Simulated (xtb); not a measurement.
# [VOF5]3− ([VOF5]3-) at GFN1-xTB

What is the vertical ionisation energy of [VOF5]3− ([VOF5]3-) at GFN1-xTB? 

The calculation is run with xtb 6.7.1.

1 further run of the same task is left out (set aside as unsound or not needed).

### Step 1. The molecule

[VOF5]3−: 7 atoms, total charge -3, spin state doublet. SMILES: `[O]=[V-3]([F])([F])([F])([F])[F]`. Geometry: a GFN2-xTB relaxation, a rough one for these elements and not checked as a minimum.

Bond lengths: V1–O2 1.535 Å, V1–F3 2.490 Å, V1–F4 2.011 Å, V1–F5 2.009 Å, V1–F6 2.005 Å, V1–F7 2.010 Å. Some angles: O2–V1–F3 179.9°, O2–V1–F4 97.0°, O2–V1–F5 97.0°, O2–V1–F6 97.2°, O2–V1–F7 97.1°, F3–V1–F4 83.0°, F3–V1–F5 82.9°, F3–V1–F6 82.9°, F3–V1–F7 82.9°, F4–V1–F5 165.9°.

### Step 2. Energy and forces at GFN1-xTB

File .CHRG:

```
-3
```

File .UHF:

```
1
```

File input.xyz:

```xyz
7

V     -0.00307    -0.00059     0.27777
O     -0.02008    -0.01055     1.81237
F      0.02056     0.01129    -2.21189
F      1.99556     0.00697     0.05324
F     -1.99375    -0.00423     0.01033
F     -0.00536     1.99059     0.03994
F      0.00615    -1.99348     0.01825
```

Started as:

```sh
xtb input.xyz --json --gfn 1 --grad --parallel 1 | tee run.log
```

Log:

```text
* xtb version 6.7.1
[...]
          :  # basis functions                  34          :
[...]
          :  # electrons                        49          :
[...]
          :  Hamiltonian                  GFN1-xTB          :
[...]
          :  net charge                         -3          :
          :  unpaired electrons                  1          :
[...]
   *** convergence criteria satisfied after 73 iterations ***
[...]
         ::                     SUMMARY                     ::
         :::::::::::::::::::::::::::::::::::::::::::::::::::::
         :: total energy             -32.154290460012 Eh    ::
         :: gradient norm              0.065755390123 Eh/a0 ::
         :: HOMO-LUMO gap              1.084960633506 eV    ::
         ::.................................................::
         :: SCC energy               -32.183077782461 Eh    ::
         :: -> electrostatic           1.263657469063 Eh    ::
         :: repulsion energy           0.030565419237 Eh    ::
         :: dispersion energy         -0.001778096788 Eh    ::
         :: halogen bond corr.         0.000000000000 Eh    ::
         :: add. restraining           0.000000000000 Eh    ::
         :: total charge              -3.000000000669 e     ::
         :::::::::::::::::::::::::::::::::::::::::::::::::::::
[...]
        25        1.0000            0.2008540               5.4655 (HOMO)
        26                          0.2407256               6.5505 (LUMO)
[...]
     #   Z sym  total        # sym  WBO       # sym  WBO       # sym  WBO
 ---------------------------------------------------------------------------
     1  23      4.736 --     2      1.971     6      0.597     5      0.596
                             7      0.596     4      0.595     3      0.381
     2   8      2.124 --     1      1.971
     3   9      0.506 --     1      0.381
     4   9      0.725 --     1      0.595
     5   9      0.726 --     1      0.596
     6   9      0.728 --     1      0.597
     7   9      0.726 --     1      0.596
 ---------------------------------------------------------------------------
[...]
          | TOTAL ENERGY              -32.154290460012 Eh   |
          | GRADIENT NORM               0.065755390123 Eh/α |
          | HOMO-LUMO GAP               1.084960633506 eV   |
           -------------------------------------------------
[...]
```

Standard error:

```text
normal termination of xtb
```

Wall time 0.055 s (1 thread of Arm Neoverse N1, shared host).

### Step 3. Singlet [VOF5]2−: the energy at GFN1-xTB

File xtb.inp:

```
$scc
   broydamp=0.1
$end
```

File in.coord:

```
$coord angs
    -0.0030700    -0.0005900     0.2777700  V
    -0.0200800    -0.0105500     1.8123700  O
     0.0205600     0.0112900    -2.2118900  F
     1.9955600     0.0069700     0.0532400  F
    -1.9937500    -0.0042300     0.0103300  F
    -0.0053600     1.9905900     0.0399400  F
     0.0061500    -1.9934800     0.0182500  F
$end
```

Started as:

```sh
xtb in.coord --chrg -2 --gfn1 --json --input xtb.inp -P 1 > run.log 2> xtb.err
```

Log:

```text
* xtb version 6.7.1
[...]
[WARNING] Please study the warnings concerning your input carefully
-1- prog_main_parseArguments: The use of '--gfn1' is discouraged, please use '--gfn 1' next time
########################################################################
[...]
          :  # basis functions                  34          :
[...]
          :  # electrons                        48          :
[...]
          :  Hamiltonian                  GFN1-xTB          :
[...]
          :  net charge                         -2          :
          :  unpaired electrons                  0          :
[...]
   *** convergence criteria satisfied after 41 iterations ***
[...]
         ::                     SUMMARY                     ::
         :::::::::::::::::::::::::::::::::::::::::::::::::::::
         :: total energy             -32.219610510845 Eh    ::
         :: gradient norm              0.065330705164 Eh/a0 ::
         :: HOMO-LUMO gap              0.337725232050 eV    ::
         ::.................................................::
         :: SCC energy               -32.248397833294 Eh    ::
         :: -> electrostatic           0.669266675426 Eh    ::
         :: repulsion energy           0.030565419237 Eh    ::
         :: dispersion energy         -0.001778096788 Eh    ::
         :: halogen bond corr.         0.000000000000 Eh    ::
         :: add. restraining           0.000000000000 Eh    ::
         :: total charge              -1.999999999996 e     ::
         :::::::::::::::::::::::::::::::::::::::::::::::::::::
[...]
        24        1.9979           -0.0799764              -2.1763 (HOMO)
        25        0.0041           -0.0675652              -1.8385 (LUMO)
[...]
     #   Z sym  total        # sym  WBO       # sym  WBO       # sym  WBO
 ---------------------------------------------------------------------------
     1  23      5.732 --     2      2.114     6      0.776     5      0.775
                             7      0.774     4      0.773     3      0.520
     2   8      2.315 --     1      2.114
     3   9      0.705 --     1      0.520
     4   9      0.948 --     1      0.773
     5   9      0.949 --     1      0.775
     6   9      0.950 --     1      0.776
     7   9      0.949 --     1      0.774
 ---------------------------------------------------------------------------
[...]
          | TOTAL ENERGY              -32.219610510845 Eh   |
          | GRADIENT NORM               0.065330705164 Eh/α |
          | HOMO-LUMO GAP               0.337725232050 eV   |
           -------------------------------------------------
[...]
```

Standard error:

```text
normal termination of xtb
```

Run time: 0.038 s. Hardware: 1 thread of Arm Neoverse N1, shared host.

### Step 4. Results

At GFN1-xTB:

| quantity | value |
| --- | --- |
| doublet [VOF5]3−: total energy | -32.15429 Eh |
| doublet [VOF5]3−: HOMO energy (partly filled) | 5.47 eV |
| doublet [VOF5]3−: LUMO energy | 6.55 eV |
| doublet [VOF5]3−: dispersion energy | -4.67 kJ/mol |
| doublet [VOF5]3−: largest force on an atom | 2.263 eV/Å |
| singlet [VOF5]2−: total energy | -32.21961 Eh |
| singlet [VOF5]2−: HOMO energy | -2.18 eV |
| singlet [VOF5]2−: LUMO energy | -1.84 eV |
| singlet [VOF5]2−: HOMO–LUMO gap | 0.34 eV |
| singlet [VOF5]2−: dispersion energy | -4.67 kJ/mol |
| vertical detachment energy (to the singlet dianion) | -1.777 eV |

**Reading.** The largest force (doublet [VOF5]3−) is 2.26 eV/Å: the shape isn't a stationary point for this species at this level. Only the singlet of the ionised species was computed; a triplet could lie lower. No empirical shift is applied, and without it xTB methods put this difference several eV too high. Mulliken charges (doublet [VOF5]3−) run from -0.73 on O2 to +0.80 on V1. The HOMO (doublet [VOF5]3−) lies at positive energy, 5.47 eV: the electron is unbound at this level or held by a compact basis; values depend on the basis.
